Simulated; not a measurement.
# Ti2WC3: a trial structure relaxed, part 2 of 3

The task: take a trial cell of Ti2WC3 to zero force and stress.

DFT PBE, scalar-relativistic, plane waves, PAW. Earlier steps stand in the parts before.

**4. Spin check on a coarse mesh**

Input file input.yaml:

```yaml
crystal:
  lattice:
    - [2.9866312872, 0.0, 0.0]
    - [-1.4933156436, 2.5864985665, 0.0]
    - [0.0, 0.0, 8.3011329367]
  atoms:
    - { symbol: Ti, position: [0.0, 0.0, 0.8368056195], spin: 1.0 }
    - { symbol: Ti, position: [0.0, 0.0, 0.1631943805], spin: 1.0 }
    - { symbol: W, position: [0.0, 0.0, 0.5] }
    - { symbol: C, position: [0.6666666667, 0.3333333333, 0.0] }
    - { symbol: C, position: [0.6666666667, 0.3333333333, 0.3380111442] }
    - { symbol: C, position: [0.6666666667, 0.3333333333, 0.6619888558] }
basis:
  ecutwfc: 420
kpoints:
  mp_grid: { grid: [6, 6, 2] }
hamiltonian:
  xc: pbe
scf:
  occupations: { method: gaussian, width: 0.1 }
  lower_state_search: "off"
output:
  forces: true
  stress: true
  eigenvalues: true
  populations: true
magnetization:
  spin_polarized: true
```

Run with:

```sh
> dft run input.yaml --threads 1 --pin off --max-ram 2560MiB --backend cpu --events-out ev --progress --plain --runs-dir out
```

What it wrote, cut to the lines that bear on the results:

```text
[...]
SCF converged after 21 iterations
Magnetization: -0.0000 μB (25.0000 up, 25.0000 down)
Absolute magnetization: 0.0000 μB (∫|ρ↑−ρ↓|, with the PAW one-centre terms)
Spin contamination: 0.0000 ħ² per cell (⟨S²⟩ above its minimum at these occupations)
[...]
       -0.000000       0.002727       0.000000
        0.000000       0.000000       0.011075
  P = ⅓ Tr σ = 0.0055 GPa (0.055 kbar)
--- Band table (eV; the first three rows and the last of 28) ---
[...]
--- Löwdin populations: 6 sites ---
  site symbol       q [e]    m [muB]
     0     Ti     11.1533    -0.0000
     1     Ti     11.1533    -0.0000
     2      W     13.1662    -0.0000
     3      C      4.8068     0.0000
     4      C      4.7668    -0.0000
     5      C      4.7668    -0.0000
  spilling = 0.003736 (of n_electrons = 50.000000)
```

Run time: 13 s. Hardware: 1 thread of Intel Xeon Platinum 8259CL at 2.50GHz (Skylake/Cascade Lake), shared host; peak memory 0.4 GiB.

By site:

| atom | Löwdin electrons |
| --- | --- |
| Ti1 | 11.15 |
| Ti2 | 11.15 |
| W3 | 13.17 |
| C4 | 4.81 |
| C5 | 4.77 |
| C6 | 4.77 |

The Löwdin counts miss 0.19 of the 50 electrons, which the atomic orbitals do not span, so they are no charges.

The same cell is solved with trial moments on Ti. The largest site moment that stays is 0.00 μB and the cell's total 0.00 μB. The workflow keeps spin only above 0.25 μB on a site, so the next run goes without spin.

**5. Relaxation on the finer mesh**

The end of the coarse run is made exact in the group found at a tolerance of 0.06 Å and reduced to its primitive cell.

Input file input.yaml:

```yaml
crystal:
  lattice:
    - [2.9866312872, 0.0, 0.0]
    - [-1.4933156436, 2.5864985665, 0.0]
    - [0.0, 0.0, 8.3011329367]
  atoms:
    - { symbol: Ti, position: [0.0, 0.0, 0.8368056195] }
    - { symbol: Ti, position: [0.0, 0.0, 0.1631943805] }
    - { symbol: W, position: [0.0, 0.0, 0.5] }
    - { symbol: C, position: [0.6666666667, 0.3333333333, 0.0] }
    - { symbol: C, position: [0.6666666667, 0.3333333333, 0.3380111442] }
    - { symbol: C, position: [0.6666666667, 0.3333333333, 0.6619888558] }
basis:
  ecutwfc: 420
kpoints:
  mp_grid: { grid: [12, 12, 6] }
hamiltonian:
  xc: pbe
scf:
  occupations: { method: gaussian, width: 0.1 }
output:
  forces: true
  stress: true
  eigenvalues: true
  write_density: true
  write_potential: true
  elf: true
  volumetric_format: npy
relax:
  adjacent_minimum: "off"
  f_tol: 0.01
  max_steps: 80
  cell: { stress_tol: 0.05 }
```

Run with:

```sh
> dft run input.yaml --threads 1 --pin off --max-ram 2560MiB --backend cpu --events-out ev --progress --plain --runs-dir out
```

What it wrote:

```text
Warning: RAYON_NUM_THREADS=1 ignored (pool sized by the plan → 1); use --threads N
[... 10 set-up lines as earlier in the session ...]
Crystal: 6 atoms, lattice volume = 64.126 Å³
Basis set: ecut = 420 eV, 1203 PW (Γ), exchange–correlation on 40×40×120 points (8 copies of the dense FFT grid, shifted against one another)
Bands: 31, of which v1, the nominal top of the filled ones, is band 25 counted from 1 (24 counted from 0)
[... 1 set-up line as earlier in the session ...]
Space group: P-6m2 (ITA 187), of the structure as read, at distance tolerance 4.0e-5 Å
k-points: 76 of 864 (time reversal used)
[... 10 set-up lines as earlier in the session ...]
SCF iter   1: F=—  HF=-16138.072690 eV  |F-HF|=—  |Δ(HF+E_count)|=         —  Δρ=2.56e-2  dr2=2.86e0  ethr=1.77e-3  ⟨swp⟩=4.2  Hψ=9635  notcnv=0
preconditioner: auto → Kerker (q_TF=auto, 2.617 Å⁻¹)  [metal: Δε(μ)=0.030 eV  Ē_g=6.692 eV  σ=0.100 eV  W_gap=0.17  n_scr=24 (ndim 8)  ℏωp=23.6 eV  f_vac=0.000  D(μ)=2.80/eV (n_scr^D=24)]
SCF iter   2: F=—  HF=-16137.929461 eV  |F-HF|=—  |Δ(HF+E_count)|=   1.43e-1  Δρ=1.47e-2  dr2=1.19e0  ethr=1.77e-3  ⟨swp⟩=2.0  Hψ=3208  notcnv=0  defer=74
SCF iter   3: F=—  HF=-16137.843177 eV  |F-HF|=—  |Δ(HF+E_count)|=   8.63e-2  Δρ=5.40e-3  dr2=3.41e-2  ethr=1.77e-3  ⟨swp⟩=2.0  Hψ=2890  notcnv=0  defer=74
SCF iter   4: F=—  HF=-16137.841362 eV  |F-HF|=—  |Δ(HF+E_count)|=   1.81e-3  Δρ=2.29e-3  dr2=3.09e-2  ethr=6.83e-5  ⟨swp⟩=1.2  Hψ=2996  notcnv=0  defer=62
SCF iter   5: F=—  HF=-16137.839813 eV  |F-HF|=—  |Δ(HF+E_count)|=   1.55e-3  Δρ=8.25e-4  dr2=3.91e-3  ethr=6.19e-5  ⟨swp⟩=1.0  Hψ=2292  notcnv=0  defer=62
SCF iter   6: F=—  HF=-16137.839529 eV  |F-HF|=—  |Δ(HF+E_count)|=   2.84e-4  Δρ=2.16e-4  dr2=1.16e-4  ethr=7.82e-6  ⟨swp⟩=1.1  Hψ=2304  notcnv=0  defer=62
SCF iter   7: F=—  HF=-16137.839524 eV  |F-HF|=—  |Δ(HF+E_count)|=   5.47e-6  Δρ=7.06e-5  dr2=4.71e-6  ethr=2.33e-7  ⟨swp⟩=2.3  Hψ=3002  notcnv=0  defer=62
SCF iter   8: F=—  HF=-16137.839518 eV  |F-HF|=—  |Δ(HF+E_count)|=   6.16e-6  Δρ=1.36e-5  dr2=2.21e-7  ethr=9.43e-9  ⟨swp⟩=2.0  Hψ=3170  notcnv=0  defer=62
SCF iter   9: F=—  HF=-16137.839518 eV  |F-HF|=—  |Δ(HF+E_count)|=   2.59e-9  Δρ=7.53e-6  dr2=2.58e-7  ethr=2.00e-10  ⟨swp⟩=12.0  Hψ=15021  notcnv=0
SCF iter  10: F=-16137.839518 eV  HF=-16137.839518 eV  |F-HF|=1.67e-10  |Δ(HF+E_count)|=   1.33e-8  Δρ=8.69e-7  dr2=5.50e-10  ethr=2.00e-10  ⟨swp⟩=6.6  Hψ=13418  notcnv=0
SCF 1 converged in 10 iterations: F = -16137.839518 eV  dr2 = 5.50e-10
relax step   1: F+E_penalty+E_count = -16137.83951753 eV  Δ(F+E_penalty+E_count) = +0.000e0 eV  max|allowed force component| = 2.526e-2 eV/Å  Δτ_max = 0.0000 Å  P = -0.024 GPa  Ω = 64.126 Å³  (10 SCF iters, dr2 threshold 1.00e-7 eV, accepted)
Crystal: 6 atoms, lattice volume = 64.104 Å³
[... 2 set-up lines as earlier in the session ...]
iter 1 solved again at ethr=7.23e-7 eV; its pass at ethr=3.10e-3 eV (dr2=3.62e-4 eV) is discarded
SCF iter   1: F=—  HF=-16137.839597 eV  |F-HF|=—  |Δ(HF+E_count)|=         —  Δρ=3.30e-4  dr2=3.63e-4  ethr=7.23e-7  ⟨swp⟩=1.2  Hψ=10048  notcnv=0
preconditioner: auto → Kerker (q_TF=auto, 2.618 Å⁻¹)  [metal: Δε(μ)=0.001 eV  Ē_g=6.481 eV  σ=0.100 eV  W_gap=0.01  n_scr=24 (ndim 8)  ℏωp=23.6 eV  f_vac=0.000  D(μ)=4.85/eV (n_scr^D=50)]
SCF iter   2: F=—  HF=-16137.839583 eV  |F-HF|=—  |Δ(HF+E_count)|=   1.38e-5  Δρ=1.81e-4  dr2=1.14e-4  ethr=7.23e-7  ⟨swp⟩=1.0  Hψ=2356  notcnv=0
SCF iter   3: F=—  HF=-16137.839575 eV  |F-HF|=—  |Δ(HF+E_count)|=   8.72e-6  Δρ=2.70e-5  dr2=7.14e-7  ethr=2.28e-7  ⟨swp⟩=1.1  Hψ=2362  notcnv=0
SCF iter   4: F=—  HF=-16137.839575 eV  |F-HF|=—  |Δ(HF+E_count)|=   6.23e-7  Δρ=9.12e-6  dr2=5.58e-8  ethr=1.43e-9  ⟨swp⟩=2.0  Hψ=3114  notcnv=0
iter 5 did not close the SCF: its close was put off for the readings that it lacked (scf_convergence_deferred on its scf_iter line)
SCF iter   5: F=-16137.839575 eV  HF=-16137.839575 eV  |F-HF|=8.62e-10  |Δ(HF+E_count)|=   7.52e-9  Δρ=1.69e-6  dr2=2.14e-9  ethr=1.12e-10  ⟨swp⟩=2.2  Hψ=3267  notcnv=0
SCF iter   6: F=-16137.839575 eV  HF=-16137.839575 eV  |F-HF|=1.13e-10  |Δ(HF+E_count)|=  9.09e-11  Δρ=3.98e-7  dr2=1.97e-10  ethr=4.28e-12  ⟨swp⟩=5.1  Hψ=12278  notcnv=0
SCF 2 converged in 6 iterations: F = -16137.839575 eV  dr2 = 1.97e-10
relax step   2: F+E_penalty+E_count = -16137.83957515 eV  Δ(F+E_penalty+E_count) = -5.762e-5 eV  max|allowed force component| = 9.767e-3 eV/Å  Δτ_max = 0.0012 Å  P = -0.005 GPa  Ω = 64.104 Å³  energy of the carried Pulay correction = +3.552e-5 eV  (6 SCF iters, dr2 threshold 3.99e-8 eV, accepted)
Crystal: 6 atoms, lattice volume = 64.110 Å³
iter 1 solved again at ethr=7.01e-8 eV; its pass at ethr=3.10e-3 eV (dr2=3.50e-5 eV) is discarded
SCF iter   1: F=—  HF=-16137.839592 eV  |F-HF|=—  |Δ(HF+E_count)|=         —  Δρ=1.21e-4  dr2=3.50e-5  ethr=7.01e-8  ⟨swp⟩=2.1  Hψ=11835  notcnv=0
preconditioner: auto → Kerker (q_TF=auto, 2.618 Å⁻¹)  [metal: Δε(μ)=0.003 eV  Ē_g=6.484 eV  σ=0.100 eV  W_gap=0.02  n_scr=24 (ndim 8)  ℏωp=23.6 eV  f_vac=0.000  D(μ)=4.79/eV (n_scr^D=50)]
SCF iter   2: F=—  HF=-16137.839589 eV  |F-HF|=—  |Δ(HF+E_count)|=   3.09e-6  Δρ=6.06e-5  dr2=1.17e-5  ethr=7.01e-8  ⟨swp⟩=1.0  Hψ=2356  notcnv=0
SCF iter   3: F=—  HF=-16137.839587 eV  |F-HF|=—  |Δ(HF+E_count)|=   1.10e-6  Δρ=1.43e-5  dr2=3.67e-7  ethr=2.33e-8  ⟨swp⟩=1.1  Hψ=2364  notcnv=0
iter 4 did not close the SCF: its close was put off for the readings that it lacked (scf_convergence_deferred on its scf_iter line)
SCF iter   4: F=-16137.839587 eV  HF=-16137.839587 eV  |F-HF|=2.67e-8  |Δ(HF+E_count)|=   7.30e-8  Δρ=4.94e-6  dr2=3.63e-8  ethr=7.34e-10  ⟨swp⟩=2.1  Hψ=2901  notcnv=0
iter 5 did not close the SCF: its close was put off for the readings that it lacked (scf_convergence_deferred on its scf_iter line)
SCF iter   5: F=-16137.839587 eV  HF=-16137.839587 eV  |F-HF|=9.51e-10  |Δ(HF+E_count)|=   6.92e-9  Δρ=1.50e-6  dr2=1.77e-9  ethr=7.25e-11  ⟨swp⟩=2.0  Hψ=3120  notcnv=0
SCF iter   6: F=-16137.839587 eV  HF=-16137.839587 eV  |F-HF|=2.07e-10  |Δ(HF+E_count)|=  2.84e-10  Δρ=3.81e-7  dr2=2.80e-10  ethr=3.53e-12  ⟨swp⟩=5.0  Hψ=11943  notcnv=0
SCF 3 converged in 6 iterations: F = -16137.839587 eV  dr2 = 2.80e-10
relax step   3: F+E_penalty+E_count = -16137.83958739 eV  Δ(F+E_penalty+E_count) = -1.224e-5 eV  max|allowed force component| = 4.193e-3 eV/Å  Δτ_max = 0.0002 Å  P = -0.011 GPa  Ω = 64.110 Å³  energy of the carried Pulay correction = +2.558e-5 eV  (6 SCF iters, dr2 threshold 8.32e-8 eV, accepted)
Initial wavefunctions: pseudopotential atomic-orbital guess (no wavefunctions were taken with the density)
iter 1 solved again at ethr=8.05e-8 eV; its pass at ethr=3.10e-3 eV (dr2=4.03e-5 eV) is discarded
SCF iter   1: F=—  HF=-16137.839575 eV  |F-HF|=—  |Δ(HF+E_count)|=         —  Δρ=1.52e-6  dr2=5.35e-10  ethr=8.05e-8  ⟨swp⟩=3.2  Hψ=14928  notcnv=0
eigensolver tolerance schedule: the retry pair's looser diagonalisation over-reported the residual by 75235.68 of it (diagonalisation noise at an unbounded share of the residual, at the tolerance the schedule requests for it); recorded, not acted on — ethr = c·dr2/N_el stays at c = 1.0e-1
preconditioner: auto → Kerker (q_TF=auto, 2.618 Å⁻¹)  [metal: Δε(μ)=0.003 eV  Ē_g=6.483 eV  σ=0.100 eV  W_gap=0.02  n_scr=24 (ndim 8)  ℏωp=23.6 eV  f_vac=0.000  D(μ)=4.80/eV (n_scr^D=50)]
SCF iter   2: F=—  HF=-16137.839565 eV  |F-HF|=—  |Δ(HF+E_count)|=   9.68e-6  Δρ=8.10e-7  dr2=2.23e-10  ethr=1.07e-12  ⟨swp⟩=4.1  Hψ=6876  notcnv=0
SCF iter   3: F=—  HF=-16137.839565 eV  |F-HF|=—  |Δ(HF+E_count)|=  1.11e-10  Δρ=4.08e-7  dr2=7.73e-11  ethr=1.00e-12  ⟨swp⟩=1.0  Hψ=2356  notcnv=0
iter 4 did not close the SCF: its close was put off for the readings that it lacked (scf_convergence_deferred on its scf_iter line)
SCF iter   4: F=-16137.839565 eV  HF=-16137.839565 eV  |F-HF|=9.09e-12  |Δ(HF+E_count)|=  3.64e-11  Δρ=7.58e-8  dr2=1.12e-11  ethr=1.00e-12  ⟨swp⟩=1.0  Hψ=2356  notcnv=0
iter 5 did not close the SCF: its close was put off for the readings that it lacked (scf_convergence_deferred on its scf_iter line)
SCF iter   5: F=-16137.839565 eV  HF=-16137.839565 eV  |F-HF|=0.00e0  |Δ(HF+E_count)|=  5.46e-12  Δρ=6.72e-8  dr2=2.02e-12  ethr=1.00e-12  ⟨swp⟩=1.0  Hψ=2356  notcnv=0
iter 6 did not close the SCF: its close was put off for the readings that it lacked (scf_convergence_deferred on its scf_iter line)
SCF iter   6: F=-16137.839565 eV  HF=-16137.839565 eV  |F-HF|=1.82e-12  |Δ(HF+E_count)|=    0.00e0  Δρ=2.63e-8  dr2=1.47e-13  ethr=1.00e-12  ⟨swp⟩=1.0  Hψ=2356  notcnv=0
iter 7 did not close the SCF: its close was put off for the readings that it lacked (scf_convergence_deferred on its scf_iter line)
SCF iter   7: F=-16137.839565 eV  HF=-16137.839565 eV  |F-HF|=1.46e-11  |Δ(HF+E_count)|=  7.28e-12  Δρ=1.37e-8  dr2=7.67e-14  ethr=1.00e-12  ⟨swp⟩=1.0  Hψ=2356  notcnv=0
SCF iter   8: F=-16137.839565 eV  HF=-16137.839565 eV  |F-HF|=1.82e-12  |Δ(HF+E_count)|=  1.27e-11  Δρ=5.75e-9  dr2=8.01e-15  ethr=1.00e-12  ⟨swp⟩=2.9  Hψ=7055  notcnv=0
SCF 4 converged in 8 iterations: F = -16137.839565 eV  dr2 = 8.01e-15
relax step   4: F+E_penalty+E_count = -16137.83956534 eV  Δ(F+E_penalty+E_count) = +2.205e-5 eV  max|allowed force component| = 4.171e-3 eV/Å  Δτ_max = 0.0000 Å  P = -0.012 GPa  Ω = 64.110 Å³  stress off target by 2.95e-2 GPa  SCF on the basis re-selected at this cell (its energy is not comparable with the rows above)  (8 SCF iters)
basis re-selected at this cell: Δ(F+E_penalty+E_count) = +2.205e-5 eV, ΔP = -0.001 GPa vs the last step (what re-selecting the basis moved, of the pressure what is left beyond the Pulay correction that the steps carried, after the strain that the cell walked since its last selection, with what the two solves' SCF thresholds leave and, on support functions, any second-order correction that the steps lacked; it is no measure of the basis error at this ecutwfc). This SCF's stress stands 2.95e-2 GPa from its target on what of the cell is left free (relax.cell.stress_tol is 5.00e-2 GPa) and its largest allowed force component is 4.17e-3 eV/Å (relax.f_tol is 1.00e-2 eV/Å): within both
SCF converged after 8 iterations
Free energy (F): -16137.839565 eV
Harris-Foulkes:  -16137.839565 eV  (|F-HF|=1.82e-12)
Internal energy: -16137.815563 eV  (E = F + TS)
E sigma→0 (E₀):  -16137.827564 eV
Entropy (-TS):   -0.024002 eV (-4.000 meV/atom)
Fermi energy:    15.845568 eV
--- Per-component energies (eV) ---
  E_band       = -319.238594
  E_kinetic    = 1264.067402
  E_local      = -2380.731134  (includes V_loc(G=0)·N_el)
  E_nonlocal   = 91.852113
  E_hartree    = 927.150187
  E_xc         = -609.417599
  E_vxc        = -666.004713  (∫ρ·V_xc dr)
  E_paw        = -10952.409575  (= ΣΔE_a)
  E_vpaw       = -482.722833  (= ΣTr[D̂ρ^β])
  E_aug_tail   = 0.000199  (compensation charges beyond the density's cutoff)
  E_ewald      = -4478.327156
  E_smearing   = -0.024002  (= −TS)
  E_closure    = 0.000000  (closes the sum)
  Σ components = -16137.839565   (vs F -16137.839565, Δ=0.00e0)
--- Forces (eV/Å), atoms counted from 1 ---
  atom   1  Ti     0.00000000     0.00000000    -0.00417068
  atom   2  Ti     0.00000000     0.00000000     0.00417068
  atom   3  W      0.00000000     0.00000000     0.00000000
  atom   4  C      0.00000000     0.00000000     0.00000000
  atom   5  C     -0.00000000     0.00000000    -0.00139356
  atom   6  C      0.00000000     0.00000000     0.00139356
  max |Σ_I F_I| component: 6.85e-16 eV/Å
--- Stress (GPa, compression-positive) ---
       -0.003353       0.000000      -0.000000
       -0.000000      -0.003353       0.000000
       -0.000000       0.000000      -0.029494
  P = ⅓ Tr σ = -0.0121 GPa (-0.121 kbar)
--- Band table (eV; the first three rows and the last of 76) ---
  k-point 0: bands = ["-57.7291", "-40.8239", "-40.7763", "-22.0467", "-21.7449", "-21.7449", "-17.1293", "-16.9649", "-16.9649", "-16.9277", "-16.9277", "-16.7398", "2.8229", "5.0408", "5.3776", "10.2709", "11.4474", "13.2671", "13.2671", "14.0759", "14.6114", "14.6114", "14.7398", "14.7398", "16.7668", "16.7668", "16.8666", "16.8666", "17.1867", "19.0357", "19.0357"]
  k-point 1: bands = ["-57.7291", "-40.8240", "-40.7763", "-22.0468", "-21.7449", "-21.7449", "-17.1251", "-16.9649", "-16.9649", "-16.9277", "-16.9277", "-16.7440", "2.8617", "4.6861", "5.7708", "9.9184", "11.8066", "13.2760", "13.2760", "14.0401", "14.5276", "14.5276", "14.7950", "14.7950", "16.6486", "16.6486", "17.1117", "17.1117", "17.1727", "18.5210", "18.8779"]
  k-point 2: bands = ["-57.7291", "-40.8241", "-40.7762", "-22.0471", "-21.7449", "-21.7449", "-17.1166", "-16.9650", "-16.9650", "-16.9276", "-16.9276", "-16.7525", "2.9528", "4.3181", "6.2280", "9.4026", "12.3470", "13.2950", "13.2950", "13.9315", "14.4220", "14.4220", "14.8421", "14.8421", "16.5932", "16.5932", "17.1783", "17.5042", "17.5042", "18.0258", "18.4941"]
  k-point 75: bands = ["-57.6829", "-40.7505", "-40.7051", "-22.2071", "-22.1565", "-21.9214", "-17.3012", "-17.2635", "-17.2433", "-17.2085", "-16.9979", "-16.6731", "6.0968", "6.1208", "6.8047", "10.1914", "11.4771", "11.5846", "11.7924", "11.8157", "12.7429", "13.4061", "13.8099", "15.0361", "15.9005", "16.4936", "16.7327", "18.2646", "18.5382", "19.4362", "19.6908"]
--- Relaxed structure (3 steps of the walk, 3 accepted, 1 SCFs on fresh bases) ---
  F+E_penalty+E_count = -16137.83956534 eV   max|allowed force component| = 4.171e-3 eV/Å   (the final SCF, on the basis selected at the relaxed cell)
  cell:  # Å, volume = 64.1101 Å³
    - [2.9859823989005885, 0.0, 0.0]
    - [-1.4929911994502942, 2.5859366127011087, 0.0]
    - [0.0, 0.0, 8.302739738560563]
  atoms:
    - { symbol: Ti, position: [-2.775557561562891e-17, 5.774855966826241e-33, 0.8368170131982956] }
    - { symbol: Ti, position: [-2.775557561562891e-17, 5.774855966826241e-33, 0.16318298680170454] }
    - { symbol: W, position: [-2.775557561562891e-17, 5.8741371582329954e-33, 0.5000000000000001] }
    - { symbol: C, position: [0.6666666666666666, 0.3333333333333333, 0.0] }
    - { symbol: C, position: [0.6666666666666666, 0.3333333333333333, 0.33785479614849534] }
    - { symbol: C, position: [0.6666666666666666, 0.3333333333333333, 0.6621452038515048] }
```

Run time: 59 s. Hardware: 1 thread of Intel Xeon Platinum 8259CL at 2.50GHz (Skylake/Cascade Lake), shared host; peak memory 0.49 GiB.

The steps of the relaxation:

| step | E - E(step 1) (eV/cell) | largest force component (eV/Å) | pressure (GPa) | volume (Å³) |
| --- | --- | --- | --- | --- |
| 1 | 0.0000 | 0.0253 | -0.02 | 64.13 |
| 2 | -0.0001 | 0.0098 | -0.01 | 64.10 |
| 3 | -0.0001 | 0.0042 | -0.01 | 64.11 |
| 4 | 0.0000 | 0.0042 | -0.01 | 64.11 |

Step 1 is the start. Step 4 repeats the geometry before it on a plane-wave basis chosen anew for that cell, so its energy need not be comparable with the rows above.

|  | before | after | change |
| --- | --- | --- | --- |
| a (Å) | 2.987 | 2.986 | 0.0 % |
| b (Å) | 2.987 | 2.986 | 0.0 % |
| c (Å) | 8.301 | 8.303 | 0.0 % |
| volume (Å³/atom) | 10.69 | 10.69 | 0.0 % |
| shortest distance (Å) | 2.187 | 2.187 | 0.0 % |
| space group (0.01 Å) | P-6m2 | P-6m2 | same |

The run keeps the 12 symmetry operations of the start, so it could not have lowered the symmetry.

Density in a lattice plane of the grid's cell (edges 2.99 and 8.30 Å, at 0.000 of the third edge), which holds Ti and W.

Values in e/Å³, 12 rows by 6 columns:
```
 2.77  1.09  0.32  0.32  0.32  1.09
10.16  5.37  0.33  0.17  0.33  5.37
 2.05  0.83  0.29  0.29  0.29  0.83
 0.31  0.32  0.42  0.51  0.42  0.32
 2.87  1.44  0.45  0.39  0.45  1.44
 3.53  4.58  0.67  0.31  0.67  4.58
 2.87  1.44  0.45  0.39  0.45  1.44
 0.31  0.32  0.42  0.51  0.42  0.32
 2.05  0.83  0.29  0.29  0.29  0.83
10.16  5.37  0.33  0.17  0.33  5.37
 2.77  1.09  0.32  0.32  0.32  1.09
 0.24  0.28  0.42  0.53  0.42  0.28
```
Columns run along the first of these edges and rows up along the second, over one cell in 6 and 12 even steps from the bottom left corner. Atoms in the plane (fractional): Ti at (1.00, 0.84), Ti at (1.00, 0.16), W at (1.00, 0.50).

ELF in the same plane.

Ten even steps from ' ' (0.00) to '@' (0.74):
```
::..--%%@@%%--..
%%##----**----##
  **++..::..++**
--##==..--..==##
**==::==##==::==
::::++%%@@%%++::
----**%%@@%%**--
**==--**##**--==
%%@@++--++--++@@
  ####--==--####
%%@@++--++--++@@
**==--**##**--==
----**%%@@%%**--
::::++%%@@%%++::
**==::==##==::==
--##==..--..==##
  **++..::..++**
%%##----**----##
::..--%%@@%%--..
::--##@@@@@@##--
```
Columns run along the first of these edges and rows up along the second, over one cell in 8 and 20 even steps from the bottom left corner. Atoms in the plane (fractional): Ti at (1.00, 0.84), Ti at (1.00, 0.16), W at (1.00, 0.50).

Both are smooth fields of the valence electrons: close to the nuclei they are not physical.

Outside the cores ELF peaks at 0.83 in the shell around C, 0.7 Å from C; 0.82 on the C–W line, 0.7 Å from C; 0.54 between the atoms, 1.7 Å from W.

**6. Changing settings: ecutwfc 700 eV**

input.yaml, as its differences from that of step 5:

```diff
@@ -13,3 +13,3 @@
 basis:
-  ecutwfc: 420
+  ecutwfc: "700 eV"
 kpoints:
@@ -22,8 +22,4 @@
   forces: true
+  eigenvalues: true
   stress: true
-  eigenvalues: true
-  write_density: true
-  write_potential: true
-  elf: true
-  volumetric_format: npy
 relax:
```

Run with:

```sh
> dft run input.yaml --threads 1 --pin off --max-ram 2560MiB --backend cpu --events-out ev --progress --plain --runs-dir out
```

What it wrote, cut to the lines that bear on the results:

```text
Warning: RAYON_NUM_THREADS=1 ignored (pool sized by the plan → 1); use --threads N
[...]
[... 5 set-up lines as earlier in the session ...]
[...]
Crystal: 6 atoms, lattice volume = 64.126 Å³
[...]
  atoms:
    - { symbol: Ti, position: [-2.775557561562891e-17, 4.4511067480695095e-33, 0.8368181916709149] }
    - { symbol: Ti, position: [-2.775557561562891e-17, 4.4511067480695095e-33, 0.16318180832908533] }
    - { symbol: W, position: [-2.775557561562891e-17, 6.039605810577588e-33, 0.5] }
    - { symbol: C, position: [0.6666666666666667, 0.33333333333333337, 0.0] }
    - { symbol: C, position: [0.6666666666666667, 0.33333333333333337, 0.3378574268875888] }
    - { symbol: C, position: [0.6666666666666667, 0.33333333333333337, 0.6621425731124114] }
```

Run time: 1.8 min. Hardware: 1 thread of Intel Xeon Platinum 8259CL at 2.50GHz (Skylake/Cascade Lake), shared host; peak memory 0.62 GiB.

| run | ending | energy change | pressure (GPa) | gap (eV) | force (eV/Å) | cycles | time |
| --- | --- | --- | --- | --- | --- | --- | --- |
| step 5 | converged | 0 | 0.0 | 0.00 | 0.00 | - | 59 s |
| variant | converged | -2.4 meV/atom | 0.0 | 0.00 | 0.00 | - | 1.8 min |

Changing the cutoff moves the energy by -2.4 meV/atom. More plane waves (700 against 420 eV) lower the energy, so the reference carries about that much basis error.

[end of part 2 of 3]
